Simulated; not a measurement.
# MoWSe4: the cost of one run

Program: an electronic-structure code. Level of theory: DFT PBE+U (U_eff = 6 eV on Mo d, W d), plane waves, PAW, no spin–orbit coupling unless a run says so. These are calculated values, not measurements.

## 1. Starting point

The structure is monoclinic, space group Cm (No. 8). Conventional cell: a = 5.749 Å, b = 3.320 Å, c = 22.767 Å, α = 90.00°, β = 90.01°, γ = 90.00°. Mo (site symmetry m) is surrounded by 6 Se at 2.53 Å. Around Se (site symmetry m) lie 3 Mo at 2.53 Å. Around Se (site symmetry m) lie 3 W at 2.54 Å. Around W (site symmetry m) lie 6 Se at 2.54 Å.

Cell or atoms stand a little off a more symmetric structure (P3m1 at a tolerance of 0.3 Å), so results at this geometry aren't those of that ideal crystal.

As a file:

```
Mo Se W
1.0
     2.87441   -1.65985    0.00000
     2.87441    1.65985    0.00000
    -0.00511    0.00000   22.76679
Mo Se W
1 4 1
Direct
  0.33267 0.33267 0.45126
  0.66605 0.66605 0.52385
  0.33402 0.33402 0.07762
  0.33409 0.33409 0.22366
  0.66594 0.66594 0.37858
  0.66747 0.66747 0.15062
```

Magnetic order typed: opposed in the cell.

An earlier series on this cell reached its lowest free state from «random orbitals: drawn by pairs, first filling», perhaps among other starts.

## 2. Random orbitals: single harmonics, second filling

input.yaml

```yaml
crystal:
  lattice:
    - [2.87440879, -1.65984721, 0.0]
    - [2.87440879, 1.65984721, 0.0]
    - [-0.0051069, 0.0, 22.76678733]
  atoms:
    - { symbol: Mo, position: [0.33267441, 0.33267441, 0.45126469], spin: 1.0 }
    - { symbol: Se, position: [0.66604922, 0.66604922, 0.52385215] }
    - { symbol: Se, position: [0.3340235, 0.3340235, 0.07762295] }
    - { symbol: Se, position: [0.33409304, 0.33409304, 0.22365931] }
    - { symbol: Se, position: [0.66593527, 0.66593527, 0.3785826] }
    - { symbol: W, position: [0.66746582, 0.66746582, 0.1506223], spin: -1.0 }
basis:
  ecutwfc: 420
  ecutrho_ratio: 4
kpoints:
  mp_grid: { grid: [7, 7, 1] }
hamiltonian:
  xc: pbe
  hubbard:
    sites:
      - { site: 0, l: d, u_eff: 6.0, starting_ns: [{ spin: up, occupation_matrix: s0up }, { spin: down, occupation_matrix: s0down }] }
      - { site: 5, l: d, u_eff: 6.0, starting_ns: [{ spin: up, occupation_matrix: s5up }, { spin: down, occupation_matrix: s5down }] }
    occupation_matrices:
      s0up:
        matrix:
          - [0.97, 0.0, 0.0, 0.0, 0.0]
          - [0.0, 0.02, 0.0, 0.0, 0.0]
          - [0.0, 0.0, 0.02, 0.0, 0.0]
          - [0.0, 0.0, 0.0, 0.97, 0.0]
          - [0.0, 0.0, 0.0, 0.0, 0.02]
      s0down:
        matrix:
          - [0.02, 0.0, 0.0, 0.0, 0.0]
          - [0.0, 0.97, 0.0, 0.0, 0.0]
          - [0.0, 0.0, 0.02, 0.0, 0.0]
          - [0.0, 0.0, 0.0, 0.02, 0.0]
          - [0.0, 0.0, 0.0, 0.0, 0.02]
      s5up:
        matrix:
          - [0.02, 0.0, 0.0, 0.0, 0.0]
          - [0.0, 0.02, 0.0, 0.0, 0.0]
          - [0.0, 0.0, 0.02, 0.0, 0.0]
          - [0.0, 0.0, 0.0, 0.02, 0.0]
          - [0.0, 0.0, 0.0, 0.0, 0.02]
      s5down:
        matrix:
          - [0.97, 0.0, 0.0, 0.0, 0.0]
          - [0.0, 0.02, 0.0, 0.0, 0.0]
          - [0.0, 0.0, 0.02, 0.0, 0.0]
          - [0.0, 0.0, 0.0, 0.02, 0.0]
          - [0.0, 0.0, 0.0, 0.0, 0.02]
    ns_hold: { iters: 5 }
scf:
  occupations: { method: gaussian, width: 0.05 }
  lower_state_search: "off"
  max_iter: 150
output:
  forces: true
  stress: true
  eigenvalues: true
  populations: true
  hubbard: { sites: [{ site: 0, l: d }, { site: 5, l: d }] }
magnetization:
  spin_polarized: true
```

The typed matrices put 0.97 on the chosen orbitals and 0.02 on the others, and are held for 5 cycles.

Launch:

```
dft run input.yaml --threads 4 --pin off --max-ram 6144MiB --backend cpu --events-out ev --progress --plain --runs-dir out
```

What time and memory should one allow on 4 threads of Intel Xeon at 2.70GHz, shared host?

About 47 s, with a peak of 0.89 GiB.
